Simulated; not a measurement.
EuMo:

```xyz
2
Lattice="3.5314 0.0000 0.0000 0.0000 3.5314 0.0000 0.0000 0.0000 3.5314" Properties=species:S:1:pos:R:3 pbc="T T T"
Eu    1.7657    1.7657    1.7657
Mo    0.0000    0.0000    0.0000
```

The cell was built by a generator and needn't be a form met in nature.

```yaml
Program: an electronic-structure code
Task: relaxation of cell and atoms
Functional: PBEsol
Potentials_or_basis: built-in PAW
Cutoff: "420 eV (not typed: the program's choice for these potentials)"
k_mesh: 6 × 6 × 6
Occupations: fermi-dirac, width 0.05 eV
Spin: collinear spin, ferromagnetic start
Starting_moments: "[7.0, 1.0] μB"
```

At the start: volume 22.02 Å³/atom.

**Question.** How do energy, volume and symmetry change on relaxing?

**Answer.** It ends after 6 steps and the volume is 20.25 Å³/atom (-8.0 %); space group Pm-3m (No. 221, to 0.05 Å); moment 5.90 μB per cell.

The path:
```tsv
step	energy change (eV)	largest force (eV/Å)	volume (Å³)
1	0.0000	0.0000	44.04
2	-0.0490	0.0000	38.79
3	-0.0686	0.0000	40.85
4	-0.0695	0.0000	40.53
5	-0.0695	0.0000	40.50
6	-0.0685	0.0000	40.50
```

Final structure:
```
CELL_PARAMETERS angstrom
3.43424 0.00000 0.00000
0.00000 3.43424 0.00000
0.00000 0.00000 3.43424
ATOMIC_POSITIONS crystal
Eu 0.50000 0.50000 0.50000
Mo 0.00000 0.00000 0.00000
```

Caveat: the plane-wave basis is chosen anew once the cell has moved, so the energies of steps on either side of that aren't comparable; without U or exact exchange the f levels are misplaced, which can close gaps and shift moments and volumes; the PAW data sets come from PBE, with cores solved anew for the run's functional, which leaves a small shift of forces and pressure; the starting moments weren't kept.

Timing: the PBEsol cell relaxation behind this (2 atoms in its input) took 13 s of wall time on 2 threads of Arm Neoverse V2, with a peak memory of 0.35 GiB. The command was `dft run input.yaml --threads 2 --pin off --max-ram 5632MiB --backend cpu --events-out ev --progress --plain --runs-dir out`. The host was shared, and the program was a development build.
